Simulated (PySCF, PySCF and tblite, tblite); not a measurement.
**C6H10O2Se: a path driven as ring inversion, and NMR exchange**

Aim: the barrier and rate of ring inversion in C6H10O2Se (`O=C1C[Se]CCCCO1`), and what it does to NMR lines.

Programs: PySCF 2.14.0 with density-fitted response routines of our own, and tblite 0.8.0. All values are computed, except where a source is named. Atoms count from 0 throughout.

## Step 1: The molecule as given

19 atoms, charge 0, multiplicity 1; geometry from: force field or distance geometry start.

Bonds of the start (Å): C1–C2 1.49, C1–O8 1.39, C2–H10 1.10, C2–H9 1.11, C2–Se3 1.96, C4–C5 1.54, C4–H11 1.11, C4–H12 1.11, C5–C6 1.54, C5–H13 1.12, C5–H14 1.12, C6–C7 1.54, C6–H15 1.10, C6–H16 1.12, C7–H17 1.11, C7–H18 1.11, C7–O8 1.42, O0–C1 1.28, Se3–C4 1.96.

## Step 2: GFN2-xTB relaxation, start minimum

Job settings and geometry (Å):

```
{"job": {"xc": "GFN2-xTB", "basis": "xTB", "kind": "relax"}, "charge": 0, "multiplicity": 1}
O      1.879000    -1.461800     1.060000
C      1.549400    -0.899400    -0.035900
C      2.332100     0.272000    -0.507100
Se     1.655500     1.898000     0.360000
C     -0.192900     1.653800    -0.241900
C     -1.030100     0.805700     0.734000
C     -1.713400    -0.396100     0.062400
C     -0.800300    -1.627900    -0.055000
O      0.414900    -1.303000    -0.720700
H      2.206600     0.376300    -1.605900
H      3.397300     0.148100    -0.275400
H     -0.648000     2.663500    -0.329400
H     -0.189400     1.228800    -1.264000
H     -0.404900     0.457600     1.591000
H     -1.819500     1.465400     1.172200
H     -2.103900    -0.111900    -0.923900
H     -2.593400    -0.685700     0.683400
H     -0.611000    -2.076500     0.943800
H     -1.337700    -2.397400    -0.654800
```

On the command line:

```bash
OMP_NUM_THREADS=1 python ens_run.py task.json out
```

The driver reads the study from task.json and runs its stages one after another.

The log of the run:

```text
step      E/eV     max force
  0    -795.61173    5.030
  1    -795.78657    5.107
  2    -795.93956    0.929
  3    -795.97511    0.616
  4    -796.05401    0.591
  5    -796.07206    0.395
  6    -796.10334    0.367
  7    -796.11691    0.426
  8    -796.13257    0.337
  9    -796.14334    0.221
 10    -796.15327    0.198
 11    -796.15945    0.207
 12    -796.16332    0.158
 13    -796.16592    0.119
 14    -796.16838    0.112
 15    -796.17093    0.120
 16    -796.17362    0.156
 17    -796.17612    0.139
 18    -796.17814    0.110
 19    -796.17973    0.101
 20    -796.18112    0.083
 21    -796.18242    0.101
 22    -796.18367    0.077
 23    -796.18476    0.073
 24    -796.18555    0.055
 25    -796.18610    0.064
 26    -796.18658    0.067
 27    -796.18708    0.065
 28    -796.18756    0.051
 29    -796.18792    0.047
 30    -796.18819    0.038
 31    -796.18845    0.047
 32    -796.18870    0.043
 33    -796.18892    0.037
 34    -796.18909    0.032
 35    -796.18924    0.033
 36    -796.18939    0.035
 37    -796.18951    0.027
 38    -796.18961    0.026
 39    -796.18970    0.024
 40    -796.18979    0.022
 41    -796.18987    0.018
 42    -796.18993    0.019
 43    -796.18998    0.014
 44    -796.19002    0.015
 45    -796.19006    0.015
 46    -796.19010    0.018
 47    -796.19014    0.018
 48    -796.19018    0.016
 49    -796.19022    0.014
 50    -796.19025    0.012
 51    -796.19028    0.015
 52    -796.19032    0.016
 53    -796.19038    0.017
 54    -796.19044    0.022
 55    -796.19050    0.018
 56    -796.19055    0.014
 57    -796.19059    0.015
 58    -796.19062    0.016
 59    -796.19065    0.012
 60    -796.19069    0.015
 61    -796.19074    0.023
 62    -796.19081    0.025
 63    -796.19087    0.017
 64    -796.19091    0.014
 65    -796.19093    0.013
 66    -796.19096    0.017
 67    -796.19098    0.016
 68    -796.19100    0.017
 69    -796.19101    0.012
 70    -796.19103    0.009
 71    -796.19104    0.010
 72    -796.19104    0.007
 73    -796.19105    0.007
 74    -796.19106    0.006
 75    -796.19106    0.009
 76    -796.19107    0.010
 77    -796.19108    0.008
 78    -796.19108    0.007
 79    -796.19109    0.008
 80    -796.19110    0.008
 81    -796.19111    0.006
 82    -796.19111    0.005
 83    -796.19112    0.005
 84    -796.19112    0.005
 85    -796.19112    0.002
```

It took 0.67 s on 1 thread of AMD EPYC 7B13, shared host.

Gain 0.579 eV; displacement 0.15 Å root mean square.

## Step 3: Relaxed scan, ring torsion 2 driven

Job settings and geometry (Å):

```
{"job": {"xc": "GFN2-xTB", "basis": "xTB", "coordinate": [["t", [2, 3, 4, 5], 1.0]], "kind": "drive"}, "charge": 0, "multiplicity": 1}
O      1.642317    -1.364883     1.143571
C      1.492454    -0.868915     0.058991
C      2.389356     0.150073    -0.558503
Se     1.669609     1.856900     0.165759
C     -0.260011     1.656144    -0.235370
C     -1.062785     0.802548     0.756503
C     -1.732877    -0.413720     0.104995
C     -0.751603    -1.570694    -0.109093
O      0.425835    -1.071527    -0.732418
H      2.320788     0.171079    -1.644451
H      3.415616     0.075659    -0.207415
H     -0.619978     2.686574    -0.243998
H     -0.320747     1.264888    -1.251232
H     -0.421860     0.460112     1.572421
H     -1.839718     1.424653     1.204221
H     -2.164283    -0.118337    -0.853476
H     -2.541156    -0.773637     0.743186
H     -0.475344    -2.026402     0.847427
H     -1.175416    -2.331264    -0.768581
```

The log of the run:

```text
point  coordinate     E/eV
  0     68.100     -796.16249
  1     54.800     -796.09969
  2     41.200     -796.02867
  3     27.500     -795.96929
  4     13.700     -795.93762
  5     -0.200     -795.94405
  6    -14.100     -795.98737
  7    -27.600     -796.04291
  8    -40.900     -796.09301
  9    -54.100     -796.11477
 10    -67.300     -796.09871
 11    -80.800     -796.06146
```

It took 3.4 s on 1 thread of AMD EPYC 7B13, shared host.

The highest point is number 4, 5.2 kcal/mol above the first.

## Step 4: Relaxed scan, ring torsion 7 driven

Job settings and geometry (Å):

```
{"job": {"xc": "GFN2-xTB", "basis": "xTB", "coordinate": [["t", [7, 8, 1, 2], 1.0]], "kind": "drive"}, "charge": 0, "multiplicity": 1}
O      1.623718    -1.216485     1.277635
C      1.462839    -0.873411     0.136799
C      2.270724     0.175164    -0.572470
Se     0.976491     1.313385    -1.532862
C     -0.303719     1.806614    -0.100273
C     -0.995527     0.719553     0.721982
C     -1.630561    -0.430128    -0.076139
C     -0.744346    -1.679729    -0.083434
O      0.496008    -1.319835    -0.672358
H      2.902191    -0.259600    -1.347313
H      2.876441     0.752076     0.126916
H      0.230092     2.484574     0.569866
H     -1.044837     2.387083    -0.657488
H     -0.297817     0.312820     1.455150
H     -1.777014     1.232400     1.290055
H     -1.787968    -0.111621    -1.108690
H     -2.595424    -0.700268     0.353162
H     -0.575595    -2.054824     0.931450
H     -1.175670    -2.467088    -0.704087
```

The log of the run:

```text
point  coordinate     E/eV
  0   -133.200     -796.07322
  1   -120.800     -795.95609
  2   -107.900     -795.78980
  3    -94.200     -795.63120
  4    -80.000     -795.57206
  5    -66.300     -795.60476
  6    -53.200     -795.66569
  7    -40.200     -795.71951
  8    -27.300     -795.75457
  9    -14.400     -795.76985
 10     -1.400     -795.76712
 11     11.500     -795.74849
 12     24.400     -795.71083
 13     37.400     -795.66166
 14     50.300     -795.59377
 15     63.500     -795.52224
 16     77.000     -795.46761
 17     91.500     -795.56651
 18    105.000     -795.70815
 19    117.800     -795.84717
 20    130.300     -795.93921
 21    142.600     -795.96939
 22    154.700     -795.91042
```

It took 8.2 s on 1 thread of AMD EPYC 7B13, shared host.

The highest point is number 16, 14.0 kcal/mol above the first.

## Step 5: Relaxed scan, ring torsion 4 driven

Job settings and geometry (Å):

```
{"job": {"xc": "GFN2-xTB", "basis": "xTB", "coordinate": [["t", [4, 5, 6, 7], 1.0]], "kind": "drive"}, "charge": 0, "multiplicity": 1}
O      1.472335    -1.989649    -1.164821
C      1.475662    -1.146342    -0.309668
C      2.328404     0.080219    -0.297936
Se     1.146548     1.273987    -1.356960
C     -0.279055     1.875883    -0.106219
C     -1.238665     0.882673     0.561151
C     -1.501324    -0.429302    -0.195439
C     -0.710787    -1.573537     0.451248
O      0.601368    -1.090512     0.713593
H      3.251939    -0.027529    -0.860796
H      2.481704     0.502770     0.691984
H      0.215368     2.486384     0.651378
H     -0.832813     2.544840    -0.772534
H     -0.852334     0.633602     1.550440
H     -2.181430     1.414478     0.705367
H     -1.190310    -0.321542    -1.237502
H     -2.560858    -0.682219    -0.184625
H     -1.132203    -1.845634     1.420999
H     -0.667551    -2.452943    -0.197376
```

The log of the run:

```text
point  coordinate     E/eV
  0     89.300     -796.00254
  1     76.200     -796.10632
  2     63.700     -796.17191
  3     51.300     -796.17676
  4     38.600     -796.12817
  5     25.700     -796.05189
  6     12.500     -795.97561
  7     -0.900     -795.92530
  8    -14.400     -795.91331
  9    -27.600     -795.92999
 10    -40.700     -795.96188
 11    -54.600     -796.05880
 12    -67.200     -796.15118
 13    -79.500     -796.18831
```

Wall time 4.9 s (1 thread of AMD EPYC 7B13, shared host).

The highest point is number 8, 2.1 kcal/mol above the first.

## Step 6: Nudged elastic band, leg 2

Job settings and geometry (Å):

```
{"job": {"xc": "GFN2-xTB", "basis": "xTB", "kind": "neb"}, "charge": 0, "multiplicity": 1}
O      1.620024    -1.219201     1.282743
C      1.462561    -0.875521     0.141610
C      2.273782     0.172199    -0.565026
Se     0.984685     1.310665    -1.531588
C     -0.302733     1.806087    -0.106037
C     -0.996935     0.720330     0.715721
C     -1.630846    -0.429714    -0.082730
C     -0.745021    -1.679585    -0.085189
O      0.497428    -1.320618    -0.670336
H      2.908159    -0.263336    -1.337024
H      2.877286     0.748872     0.136422
H      0.226487     2.486781     0.565006
H     -1.041970     2.383445    -0.668924
H     -0.301184     0.313739     1.450878
H     -1.779442     1.234307     1.281231
H     -1.784909    -0.112605    -1.116214
H     -2.597414    -0.698463     0.343706
H     -0.579466    -2.052932     0.930838
H     -1.174534    -2.468172    -0.705522
```

The log of the run:

```text
image   E - E0 / eV
  0       0.0000
  1       0.0323
  2       0.0009
  3       0.1808
  4       0.5413
  5       0.4452
  6       0.3439
```

It took 6.5 s on 1 thread of AMD EPYC 7B13, shared host; peak memory 0.2 GiB.

The highest point is number 4, 12.5 kcal/mol above the first.

## Step 7: Saddle search, leg 2

Job settings and geometry (Å):

```
{"job": {"xc": "GFN2-xTB", "basis": "xTB", "kind": "saddle"}, "charge": 0, "multiplicity": 1}
O      2.441782    -2.231890    -0.153848
C      1.667003    -1.347506    -0.371653
C      2.038725     0.112765    -0.271288
Se     0.986361     1.198126    -1.524262
C     -0.349578     1.919428    -0.250477
C     -0.999953     0.904821     0.680566
C     -1.561539    -0.335410    -0.025823
C     -0.686211    -1.583861     0.106234
O      0.402820    -1.595654    -0.813195
H      3.102144     0.237094    -0.479430
H      1.837535     0.487740     0.734050
H      0.145007     2.703901     0.327316
H     -1.097450     2.383030    -0.897116
H     -0.291203     0.595390     1.453106
H     -1.810312     1.428096     1.195148
H     -1.689483    -0.128059    -1.089377
H     -2.538664    -0.582686     0.390265
H     -0.316373    -1.696489     1.132137
H     -1.280612    -2.468836    -0.142353
```

The log of the run:

```text
step      E/eV     max force
  0    -795.57435   0.0354
  1    -795.57247   0.1262
  2    -795.57300   0.0301
  3    -795.57259   0.0619
  4    -795.57266   0.0137
  5    -795.57262   0.0121
  6    -795.57262   0.0000
lowest wavenumbers (cm-1): -116.6 83.1 139.5 162.9 196.1 223.1
```

It took 4.2 s on 1 thread of AMD EPYC 7B13, shared host; peak memory 0.2 GiB.

Point group C1; 1 imaginary mode, 117i cm⁻¹, carried by O0, O8, C2. Steps downhill from it reached both ends.

## Step 8: Nudged elastic band, leg 3

Job settings and geometry (Å):

```
{"job": {"xc": "GFN2-xTB", "basis": "xTB", "kind": "neb"}, "charge": 0, "multiplicity": 1}
O      2.416099    -1.923617    -1.413407
C      1.612809    -1.388847    -0.697619
C      1.897632    -0.056681    -0.054339
Se     1.188155     1.303258    -1.313278
C     -0.358417     1.995763    -0.265040
C     -1.093436     0.983620     0.602463
C     -1.417412    -0.344783    -0.096672
C     -0.579178    -1.544234     0.379783
O      0.418073    -1.973561    -0.531558
H      2.976430     0.087381    -0.009015
H      1.447116     0.105209     0.920139
H      0.006176     2.824149     0.345127
H     -1.021098     2.396616    -1.034597
H     -0.524859     0.796023     1.516403
H     -2.023706     1.462987     0.917540
H     -1.278939    -0.240532    -1.174741
H     -2.466488    -0.586964     0.071216
H     -0.141534    -1.353298     1.366913
H     -1.221637    -2.424784     0.465611
```

The log of the run:

```text
image   E - E0 / eV
  0       0.0000
  1       0.0527
  2       0.2970
  3       0.1774
  4      -0.1103
  5      -0.1862
  6      -0.1998
```

Wall time 6 s (1 thread of AMD EPYC 7B13, shared host); peak memory 0.2 GiB.

The highest point is number 2, 6.8 kcal/mol above the first.

## Step 9: Saddle search, leg 3

Job settings and geometry (Å):

```
{"job": {"xc": "GFN2-xTB", "basis": "xTB", "kind": "saddle"}, "charge": 0, "multiplicity": 1}
O      1.724376    -1.647642    -1.713870
C      1.414219    -1.240825    -0.631598
C      1.989366     0.033049    -0.065956
Se     1.387669     1.587351    -1.132145
C     -0.388530     1.996663    -0.310027
C     -0.940468     0.907652     0.588253
C     -1.261043    -0.395369    -0.160220
C     -0.717731    -1.645935     0.526528
O      0.625160    -1.990721     0.184367
H      3.066794     0.018315    -0.244881
H      1.791607     0.191222     0.992442
H     -0.260362     2.925322     0.248443
H     -1.055634     2.181649    -1.153611
H     -0.238981     0.712921     1.401727
H     -1.850076     1.296563     1.052821
H     -0.853118    -0.358000    -1.174184
H     -2.341943    -0.506678    -0.254533
H     -0.777497    -1.548817     1.617752
H     -1.313808    -2.516719     0.228692
```

The log of the run:

```text
step      E/eV     max force
  0    -795.47470   0.0404
  1    -795.47917   0.0936
  2    -795.47512   0.0312
  3    -795.47861   0.0291
  4    -795.48244   0.1500
  5    -795.48036   0.0287
  6    -795.48265   0.0353
  7    -795.48450   0.0754
  8    -795.48347   0.0179
  9    -795.48448   0.0244
 10    -795.48539   0.0283
 11    -795.48618   0.0193
 12    -795.48706   0.0408
 13    -795.48657   0.0124
 14    -795.48704   0.0162
 15    -795.48745   0.0182
 16    -795.48779   0.0121
 17    -795.48814   0.0254
 18    -795.48836   0.0326
 19    -795.48846   0.0303
 20    -795.48847   0.0042
 21    -795.48847   0.0000
lowest wavenumbers (cm-1): -184.8 44.6 107.6 171.1 199.5 223.9
```

Wall time 9.2 s (1 thread of AMD EPYC 7B13, shared host); peak memory 0.2 GiB.

Point group C1; 1 imaginary mode, 185i cm⁻¹, carried by O8, C7, O0, H18. Steps downhill from it reached both ends.

## Step 10: Nudged elastic band, leg 5

Job settings and geometry (Å):

```
{"job": {"xc": "GFN2-xTB", "basis": "xTB", "kind": "neb"}, "charge": 0, "multiplicity": 1}
O      1.207394    -1.863029    -1.278128
C      1.420064    -1.021526    -0.447773
C      2.324527     0.154442    -0.610735
Se     1.044023     1.540929    -1.250578
C     -0.179515     1.670120     0.308793
C     -1.507045     0.922824     0.193151
C     -1.434513    -0.554770    -0.200990
C     -0.575145    -1.412825     0.727484
O      0.761623    -0.921720     0.724685
H      3.062162     0.018088    -1.397485
H      2.766740     0.496154     0.322729
H      0.400098     1.338527     1.168893
H     -0.380096     2.738662     0.413214
H     -2.006797     1.011735     1.162578
H     -2.129598     1.428907    -0.548936
H     -1.029544    -0.635616    -1.212943
H     -2.445172    -0.965129    -0.214638
H     -0.905620    -1.344382     1.765507
H     -0.590849    -2.456425     0.397612
```

The log of the run:

```text
image   E - E0 / eV
  0       0.0000
  1       0.1078
  2       0.2619
  3       0.2475
  4       0.1496
  5       0.0451
  6      -0.0079
```

Run time: 3.3 s. Hardware: 1 thread of AMD EPYC 7B13, shared host; peak memory 0.2 GiB.

The highest point is number 2, 6.0 kcal/mol above the first.

[end of part 1 of 3]
